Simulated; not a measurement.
# AlH₅OSi with the probe H2O: a probe moved round a molecule

A grid of calculations on AlH₅OSi (SMILES [OH][AlH][SiH3]) with the probe H2O, to see where the energy is lowest and how it rises around there.

The runs use an electronic-structure code; RKS PBE-D4/def2-SVPD.

## (1) Starting geometry

SMILES `[OH][AlH][SiH3]`, 8 atoms, charge 0, spin multiplicity 1.

Atoms are counted from 1 here; the program's logs count them from 0.

Bond lengths: O1–Al2 1.741 Å, O1–H4 0.969 Å, Al2–Si3 2.453 Å, Al2–H5 1.600 Å, Si3–H6 1.509 Å, Si3–H7 1.509 Å, Si3–H8 1.505 Å. Angles: Al2–O1–H4 122.8°, O1–Al2–Si3 114.4°, O1–Al2–H5 119.3°, Si3–Al2–H5 126.3°, Al2–Si3–H6 111.3°, Al2–Si3–H7 110.5°, Al2–Si3–H8 112.4°, H6–Si3–H7 106.4°, H6–Si3–H8 108.0°, H7–Si3–H8 108.0°.

Coordinates:

```
O    -1.9218    0.4267   -0.9624
Al   -0.3204    0.8836   -0.4541
Si    0.9137   -0.8836    0.7177
H    -2.5077    1.0247   -1.4509
H     0.2125    2.3577   -0.7772
H     1.4931   -0.3778    2.0154
H     2.0808   -1.3548   -0.1151
H     0.0499   -2.0766    1.0265
```

This geometry comes from a loose relaxation at PBE in a small basis, which is not shown.

## (2) The minimum at this level

File input.yaml:

```yaml
crystal:
  periodic: [false, false, false]
  atoms:
    - { symbol: O, position_ang: [-1.921839, 0.426741, -0.962382] }
    - { symbol: Al, position_ang: [-0.320399, 0.883639, -0.45414] }
    - { symbol: Si, position_ang: [0.91366, -0.883566, 0.717716] }
    - { symbol: H, position_ang: [-2.507682, 1.024673, -1.450861] }
    - { symbol: H, position_ang: [0.212487, 2.357706, -0.7772] }
    - { symbol: H, position_ang: [1.493124, -0.377777, 2.015424] }
    - { symbol: H, position_ang: [2.080783, -1.354766, -0.115058] }
    - { symbol: H, position_ang: [0.049857, -2.076639, 1.026501] }
basis:
  gaussian: { orbitals: def2-SVPD }
hamiltonian:
  xc: pbe
  dispersion: d4
output:
  forces: true
relax:
  f_tol: 0.003
  max_steps: 120
```

Command:

```bash
dft run input.yaml --threads 1 --pin off --max-ram 2560MiB --backend cpu --events-out ev --progress --plain --runs-dir out
```

Standard output:

```text
Warning: RAYON_NUM_THREADS=1 ignored (pool sized by the plan → 1); use --threads N
The last accepted step is kept in <dir> (removed where the run ends without a failure and the disk answers)
Engine: dft, aarch64-unknown-linux-gnu
Functional definition: PBE
  parameter kappa = 0.804
  parameter beta = 0.06672455060314922
  exchange = pbe_x(kappa = kappa, mu = beta*pi^2/3)
  correlation = pbe_c(beta = beta)
962 factors; their error is unknown
mean field evaluation 1: about -16579.8596 eV, gradient 6.4e1 eV
mean field evaluation 2: about -16497.6021 eV, gradient 1.7e2 eV
mean field evaluation 4: about -16587.6226 eV, gradient 7.7e0 eV
mean field evaluation 8: about -16587.8505 eV, gradient 1.4e-1 eV
mean field -16587.85058187 eV, -609.5922652347 hartree, gradient 7.9e-5 eV, S^2 0.000000; 0 other end points of the search recorded, 0 dependent functions left out
the calculation of the forces begins
reference -16587.85063650 eV, -609.5922672423 hartree; 20, 20 occupied and 91, 91 virtual orbitals, 962 factors
relax step   1: F+E_penalty+E_count = -16587.97454724 eV  Δ(F+E_penalty+E_count) = +0.000e0 eV  max|allowed force component| = 1.879e-2 eV/Å  Δτ_max = 0.0000 Å  (25 SCF iters, accepted)
these checks for a lower state are left out or cut short: starts, cluster_reference, orbital_swaps, neighbouring_geometries, increment
962 factors; their error is unknown
mean field evaluation 16: about -16587.8904 eV, gradient 1.2e0 eV
mean field -16587.85053321 eV, -609.5922634464 hartree, gradient 5.4e-6 eV, S^2 0.000000; 0 other end points of the search recorded, 0 dependent functions left out
the calculation of the forces begins
reference -16587.85058783 eV, -609.5922654539 hartree; 20, 20 occupied and 91, 91 virtual orbitals, 962 factors
relax step   2: F+E_penalty+E_count = -16587.97452509 eV  Δ(F+E_penalty+E_count) = +2.215e-5 eV  max|allowed force component| = 2.388e-2 eV/Å  Δτ_max = 0.0130 Å  (29 SCF iters, rejected (line search))
these checks for a lower state are left out or cut short: starts, cluster_reference, orbital_swaps, neighbouring_geometries, increment
962 factors; their error is unknown
mean field -16587.85070581 eV, -609.5922697895 hartree, gradient 5.4e-6 eV, S^2 0.000000; 0 other end points of the search recorded, 0 dependent functions left out
the calculation of the forces begins
reference -16587.85076044 eV, -609.5922717970 hartree; 20, 20 occupied and 91, 91 virtual orbitals, 962 factors
relax step   3: F+E_penalty+E_count = -16587.97467150 eV  Δ(F+E_penalty+E_count) = -1.243e-4 eV  max|allowed force component| = 8.862e-3 eV/Å  Δτ_max = 0.0050 Å  (29 SCF iters, accepted)
these checks for a lower state are left out or cut short: starts, cluster_reference, orbital_swaps, neighbouring_geometries, increment
962 factors; their error is unknown
mean field evaluation 32: about -16587.8507 eV, gradient 2.6e-5 eV
mean field -16587.85071178 eV, -609.5922700089 hartree, gradient 6.1e-6 eV, S^2 0.000000; 0 other end points of the search recorded, 0 dependent functions left out
the calculation of the forces begins
reference -16587.85076641 eV, -609.5922720166 hartree; 20, 20 occupied and 91, 91 virtual orbitals, 962 factors
relax step   4: F+E_penalty+E_count = -16587.97467949 eV  Δ(F+E_penalty+E_count) = -7.989e-6 eV  max|allowed force component| = 7.464e-3 eV/Å  Δτ_max = 0.0016 Å  (22 SCF iters, accepted)
these checks for a lower state are left out or cut short: starts, cluster_reference, orbital_swaps, neighbouring_geometries, increment
962 factors; their error is unknown
mean field -16587.85074193 eV, -609.5922711168 hartree, gradient 1.4e-5 eV, S^2 0.000000; 0 other end points of the search recorded, 0 dependent functions left out
the calculation of the forces begins
reference -16587.85079656 eV, -609.5922731246 hartree; 20, 20 occupied and 91, 91 virtual orbitals, 962 factors
relax step   5: F+E_penalty+E_count = -16587.97469395 eV  Δ(F+E_penalty+E_count) = -1.446e-5 eV  max|allowed force component| = 4.282e-3 eV/Å  Δτ_max = 0.0029 Å  (22 SCF iters, accepted)
these checks for a lower state are left out or cut short: starts, cluster_reference, orbital_swaps, neighbouring_geometries, increment
962 factors; their error is unknown
mean field -16587.85076456 eV, -609.5922719486 hartree, gradient 5.3e-6 eV, S^2 0.000000; 0 other end points of the search recorded, 0 dependent functions left out
the calculation of the forces begins
reference -16587.85081921 eV, -609.5922739567 hartree; 20, 20 occupied and 91, 91 virtual orbitals, 962 factors
relax step   6: F+E_penalty+E_count = -16587.97471024 eV  Δ(F+E_penalty+E_count) = -1.629e-5 eV  max|allowed force component| = 8.112e-4 eV/Å  Δτ_max = 0.0060 Å  (30 SCF iters, accepted)
these checks for a lower state are left out or cut short: starts, cluster_reference, orbital_swaps, neighbouring_geometries, increment
962 factors; their error is unknown
mean field -16587.85083656 eV, -609.5922745944 hartree, gradient 5.2e-6 eV, S^2 0.000000; 0 other end points of the search recorded, 0 dependent functions left out
the calculation of the forces begins
reference -16587.85089123 eV, -609.5922766036 hartree; 20, 20 occupied and 91, 91 virtual orbitals, 962 factors
relax step   7: F+E_penalty+E_count = -16587.97475321 eV  Δ(F+E_penalty+E_count) = -4.297e-5 eV  max|allowed force component| = 1.044e-2 eV/Å  Δτ_max = 0.0298 Å  (29 SCF iters, accepted)
these checks for a lower state are left out or cut short: starts, cluster_reference, orbital_swaps, neighbouring_geometries, increment
962 factors; their error is unknown
mean field -16587.85084212 eV, -609.5922747987 hartree, gradient 5.2e-6 eV, S^2 0.000000; 0 other end points of the search recorded, 0 dependent functions left out
the calculation of the forces begins
reference -16587.85089685 eV, -609.5922768099 hartree; 20, 20 occupied and 91, 91 virtual orbitals, 962 factors
relax step   8: F+E_penalty+E_count = -16587.97476640 eV  Δ(F+E_penalty+E_count) = -1.319e-5 eV  max|allowed force component| = 1.055e-2 eV/Å  Δτ_max = 0.0349 Å  (29 SCF iters, accepted)
these checks for a lower state are left out or cut short: starts, cluster_reference, orbital_swaps, neighbouring_geometries, increment
962 factors; their error is unknown
mean field evaluation 64: about -16587.8937 eV, gradient 1.9e-3 eV
mean field -16587.85087226 eV, -609.5922759065 hartree, gradient 5.3e-6 eV, S^2 0.000000; 0 other end points of the search recorded, 0 dependent functions left out
the calculation of the forces begins
reference -16587.85092696 eV, -609.5922779167 hartree; 20, 20 occupied and 91, 91 virtual orbitals, 962 factors
relax step   9: F+E_penalty+E_count = -16587.97476855 eV  Δ(F+E_penalty+E_count) = -2.153e-6 eV  max|allowed force component| = 2.225e-2 eV/Å  Δτ_max = 0.0180 Å  (29 SCF iters, accepted)
these checks for a lower state are left out or cut short: starts, cluster_reference, orbital_swaps, neighbouring_geometries, increment
962 factors; their error is unknown
mean field -16587.85088642 eV, -609.5922764268 hartree, gradient 5.4e-6 eV, S^2 0.000000; 0 other end points of the search recorded, 0 dependent functions left out
the calculation of the forces begins
reference -16587.85094113 eV, -609.5922784372 hartree; 20, 20 occupied and 91, 91 virtual orbitals, 962 factors
relax step  10: F+E_penalty+E_count = -16587.97479181 eV  Δ(F+E_penalty+E_count) = -2.326e-5 eV  max|allowed force component| = 1.276e-2 eV/Å  Δτ_max = 0.0048 Å  (30 SCF iters, accepted)
these checks for a lower state are left out or cut short: starts, cluster_reference, orbital_swaps, neighbouring_geometries, increment
962 factors; their error is unknown
mean field -16587.85090360 eV, -609.5922770579 hartree, gradient 1.2e-5 eV, S^2 0.000000; 0 other end points of the search recorded, 0 dependent functions left out
the calculation of the forces begins
reference -16587.85095830 eV, -609.5922790685 hartree; 20, 20 occupied and 91, 91 virtual orbitals, 962 factors
relax step  11: F+E_penalty+E_count = -16587.97483420 eV  Δ(F+E_penalty+E_count) = -4.239e-5 eV  max|allowed force component| = 2.533e-3 eV/Å  Δτ_max = 0.0039 Å  (22 SCF iters, accepted)
these checks for a lower state are left out or cut short: starts, cluster_reference, orbital_swaps, neighbouring_geometries, increment
962 factors; their error is unknown
mean field -16587.85090920 eV, -609.5922772639 hartree, gradient 5.3e-6 eV, S^2 0.000000; 0 other end points of the search recorded, 0 dependent functions left out
the calculation of the forces begins
reference -16587.85096392 eV, -609.5922792748 hartree; 20, 20 occupied and 91, 91 virtual orbitals, 962 factors
relax step  12: F+E_penalty+E_count = -16587.97484276 eV  Δ(F+E_penalty+E_count) = -8.562e-6 eV  max|allowed force component| = 3.153e-3 eV/Å  Δτ_max = 0.0132 Å  (29 SCF iters, accepted)
these checks for a lower state are left out or cut short: starts, cluster_reference, orbital_swaps, neighbouring_geometries, increment
962 factors; their error is unknown
mean field evaluation 96: about -16587.8509 eV, gradient 5.3e-6 eV
mean field -16587.85091133 eV, -609.5922773424 hartree, gradient 5.3e-6 eV, S^2 0.000000; 0 other end points of the search recorded, 0 dependent functions left out
the calculation of the forces begins
reference -16587.85096606 eV, -609.5922793534 hartree; 20, 20 occupied and 91, 91 virtual orbitals, 962 factors
relax step  13: F+E_penalty+E_count = -16587.97484884 eV  Δ(F+E_penalty+E_count) = -6.081e-6 eV  max|allowed force component| = 4.275e-3 eV/Å  Δτ_max = 0.0158 Å  (29 SCF iters, accepted)
these checks for a lower state are left out or cut short: starts, cluster_reference, orbital_swaps, neighbouring_geometries, increment
962 factors; their error is unknown
mean field -16587.85091367 eV, -609.5922774283 hartree, gradient 5.3e-6 eV, S^2 0.000000; 0 other end points of the search recorded, 0 dependent functions left out
the calculation of the forces begins
reference -16587.85096839 eV, -609.5922794392 hartree; 20, 20 occupied and 91, 91 virtual orbitals, 962 factors
relax step  14: F+E_penalty+E_count = -16587.97485207 eV  Δ(F+E_penalty+E_count) = -3.228e-6 eV  max|allowed force component| = 4.087e-3 eV/Å  Δτ_max = 0.0082 Å  (29 SCF iters, accepted)
these checks for a lower state are left out or cut short: starts, cluster_reference, orbital_swaps, neighbouring_geometries, increment
962 factors; their error is unknown
mean field -16587.85091415 eV, -609.5922774459 hartree, gradient 5.3e-6 eV, S^2 0.000000; 0 other end points of the search recorded, 0 dependent functions left out
the calculation of the forces begins
reference -16587.85096887 eV, -609.5922794568 hartree; 20, 20 occupied and 91, 91 virtual orbitals, 962 factors
relax step  15: F+E_penalty+E_count = -16587.97485350 eV  Δ(F+E_penalty+E_count) = -1.427e-6 eV  max|allowed force component| = 2.444e-3 eV/Å  Δτ_max = 0.0069 Å  (29 SCF iters, accepted)
962 factors; their error is unknown
mean field -16587.85091415 eV, -609.5922774459 hartree, gradient 6.7e-6 eV, S^2 0.000000; 1 other end points of the search recorded, 0 dependent functions left out
the calculation of the forces begins
reference -16587.85096887 eV, -609.5922794568 hartree; 20, 20 occupied and 91, 91 virtual orbitals, 962 factors
Total energy: -16587.97490822 eV, -609.5968341437 hartree
Atom 0 at    -1.946525     0.455623    -0.900592 Å, force     0.001982    -0.001045     0.000387 eV/Å
Atom 1 at    -0.307635     0.870091    -0.483836 Å, force    -0.002444    -0.000035     0.000229 eV/Å
Atom 2 at     0.914736    -0.888560     0.711987 Å, force     0.000747    -0.000259     0.000272 eV/Å
Atom 3 at    -2.539821     1.058203    -1.374258 Å, force    -0.000442     0.001172    -0.000289 eV/Å
Atom 4 at     0.259205     2.310176    -0.894132 Å, force     0.000368     0.000027    -0.000348 eV/Å
Atom 5 at     1.389680    -0.389153     2.054032 Å, force     0.000049    -0.000151    -0.000529 eV/Å
Atom 6 at     2.148206    -1.295860    -0.055318 Å, force    -0.000254     0.000079     0.000465 eV/Å
Atom 7 at     0.082144    -2.120508     0.942117 Å, force    -0.000005     0.000213    -0.000187 eV/Å
Dipole moment:    -0.035500     0.228952    -0.111166 e Å
```

It took 48 s on 1 thread of Arm Neoverse V2, shared host; peak memory 0.13 GiB.

Along the way:

```
step  energy from step 1 (eV)  largest force component (eV/Å)
   1                   0.0000                          0.0188
   2                   0.0000                          0.0239
   3                  -0.0001                          0.0089
   4                  -0.0001                          0.0075
   5                  -0.0001                          0.0043
   6                  -0.0002                          0.0008
   7                  -0.0002                          0.0104
   8                  -0.0002                          0.0106
   9                  -0.0002                          0.0223
  10                  -0.0002                          0.0128
  11                  -0.0003                          0.0025
  12                  -0.0003                          0.0032
  13                  -0.0003                          0.0043
  14                  -0.0003                          0.0041
  15                  -0.0003                          0.0024
```

Distances of close pairs at the start and the end, largest changes first:

| bond | before (Å) | after (Å) | change (Å) |
| --- | --- | --- | --- |
| Al2–H5 | 1.600 | 1.601 | +0.001 |
| Si3–H7 | 1.509 | 1.509 | -0.001 |
| Al2–Si3 | 2.453 | 2.453 | -0.000 |
| Si3–H8 | 1.505 | 1.505 | -0.000 |
| Si3–H6 | 1.509 | 1.509 | +0.000 |
| O1–Al2 | 1.741 | 1.741 | -0.000 |
| O1–H4 | 0.969 | 0.969 | +0.000 |

## (3) Reference run: H₂O, relaxed

File input.yaml:

```yaml
crystal:
  periodic: [false, false, false]
  atoms:
    - { symbol: H, position_ang: [-0.004442, 0.0, -0.009228] }
    - { symbol: O, position_ang: [-0.003186, 0.0, 0.962675] }
    - { symbol: H, position_ang: [0.937628, 0.0, 1.206553] }
basis:
  gaussian: { orbitals: def2-SVPD }
hamiltonian:
  xc: pbe
  dispersion: d4
output:
  forces: true
relax:
  f_tol: 0.003
  max_steps: 120
```

Command:

```bash
dft run input.yaml --threads 1 --pin off --max-ram 2560MiB --backend cpu --events-out ev --progress --plain --runs-dir out
```

Standard output:

```text
Warning: RAYON_NUM_THREADS=1 ignored (pool sized by the plan → 1); use --threads N
[... 7 set-up lines as earlier in the session ...]
313 factors; their error is unknown
mean field evaluation 1: about -2070.7833 eV, gradient 5.5e1 eV
mean field evaluation 2: about -2043.9233 eV, gradient 1.3e2 eV
mean field evaluation 4: about -2076.1299 eV, gradient 6.8e-1 eV
mean field evaluation 8: about -2076.1182 eV, gradient 1.3e-1 eV
mean field -2076.11827441 eV, -76.2959393412 hartree, gradient 1.7e-5 eV, S^2 0.000000; 0 other end points of the search recorded, 0 dependent functions left out
the calculation of the forces begins
reference -2076.11830484 eV, -76.2959404595 hartree; 5, 5 occupied and 34, 34 virtual orbitals, 313 factors
relax step   1: F+E_penalty+E_count = -2076.12364083 eV  Δ(F+E_penalty+E_count) = +0.000e0 eV  max|allowed force component| = 2.038e-2 eV/Å  Δτ_max = 0.0000 Å  (23 SCF iters, accepted)
these checks for a lower state are left out or cut short: starts, cluster_reference, orbital_swaps, neighbouring_geometries, increment
313 factors; their error is unknown
mean field evaluation 16: about -2076.1308 eV, gradient 1.4e-1 eV
mean field -2076.11828518 eV, -76.2959397367 hartree, gradient 2.4e-5 eV, S^2 0.000000; 0 other end points of the search recorded, 0 dependent functions left out
the calculation of the forces begins
reference -2076.11831560 eV, -76.2959408549 hartree; 5, 5 occupied and 34, 34 virtual orbitals, 313 factors
relax step   2: F+E_penalty+E_count = -2076.12365244 eV  Δ(F+E_penalty+E_count) = -1.161e-5 eV  max|allowed force component| = 1.180e-2 eV/Å  Δτ_max = 0.0003 Å  (16 SCF iters, accepted)
these checks for a lower state are left out or cut short: starts, cluster_reference, orbital_swaps, neighbouring_geometries, increment
313 factors; their error is unknown
mean field -2076.11829027 eV, -76.2959399239 hartree, gradient 3.4e-5 eV, S^2 0.000000; 0 other end points of the search recorded, 0 dependent functions left out
the calculation of the forces begins
reference -2076.11832069 eV, -76.2959410419 hartree; 5, 5 occupied and 34, 34 virtual orbitals, 313 factors
relax step   3: F+E_penalty+E_count = -2076.12365866 eV  Δ(F+E_penalty+E_count) = -6.226e-6 eV  max|allowed force component| = 7.533e-4 eV/Å  Δτ_max = 0.0005 Å  (16 SCF iters, accepted)
313 factors; their error is unknown
mean field evaluation 32: about -2076.1308 eV, gradient 1.5e-1 eV
mean field -2076.11829027 eV, -76.2959399239 hartree, gradient 3.4e-5 eV, S^2 0.000000; 1 other end points of the search recorded, 0 dependent functions left out
the calculation of the forces begins
reference -2076.11832069 eV, -76.2959410419 hartree; 5, 5 occupied and 34, 34 virtual orbitals, 313 factors
Total energy: -2076.12368909 eV, -76.2961383267 hartree
Atom 0 at    -0.003664    -0.000000    -0.008914 Å, force    -0.000140     0.000000    -0.000753 eV/Å
Atom 1 at    -0.003854    -0.000000     0.963193 Å, force    -0.000555    -0.000000     0.000430 eV/Å
Atom 2 at     0.937518     0.000000     1.205721 Å, force     0.000694     0.000000     0.000324 eV/Å
Dipole moment:     0.302693    -0.000000    -0.234546 e Å
```

It took 1 s on 1 thread of Arm Neoverse V2, shared host; peak memory 0.08 GiB.

Relaxation path:

```
step  energy from step 1 (eV)  largest force component (eV/Å)
   1                   0.0000                          0.0204
   2                   0.0000                          0.0118
   3                   0.0000                          0.0008
```

Close pairs (by a distance rule), those that changed most:

```csv
bond,before (Å),after (Å),change (Å)
O2–H3,0.972,0.972,+0.000
H1–O2,0.972,0.972,+0.000
```

## (4) Setting up the map

The probe is moved over a plane parallel to the molecule's main plane, 3.31 Å above it (x and y are the axes of that plane, centred on the molecule).

- x of the probe's H atom: 11 values from −4.10 to 4.10 Å
- y of the probe's H atom: 9 values from −3.28 to 3.28 Å

Nothing else is relaxed (molecule and probe rigid, the probe upright with H nearest the plane). Energies count from molecule and probe far apart, each relaxed in its own basis (no counterpoise correction). Points are written as (first, second).

The probe H2O moves over a plane: parallel to the molecule's main plane, 3.31 Å above it. The molecule is turned into the frame of its main axes, as the inputs below show.

Of the runs on the grid, 3 are shown in the steps below; the others differ only in the two coordinates.

(Part 1 of 2 ends here.)
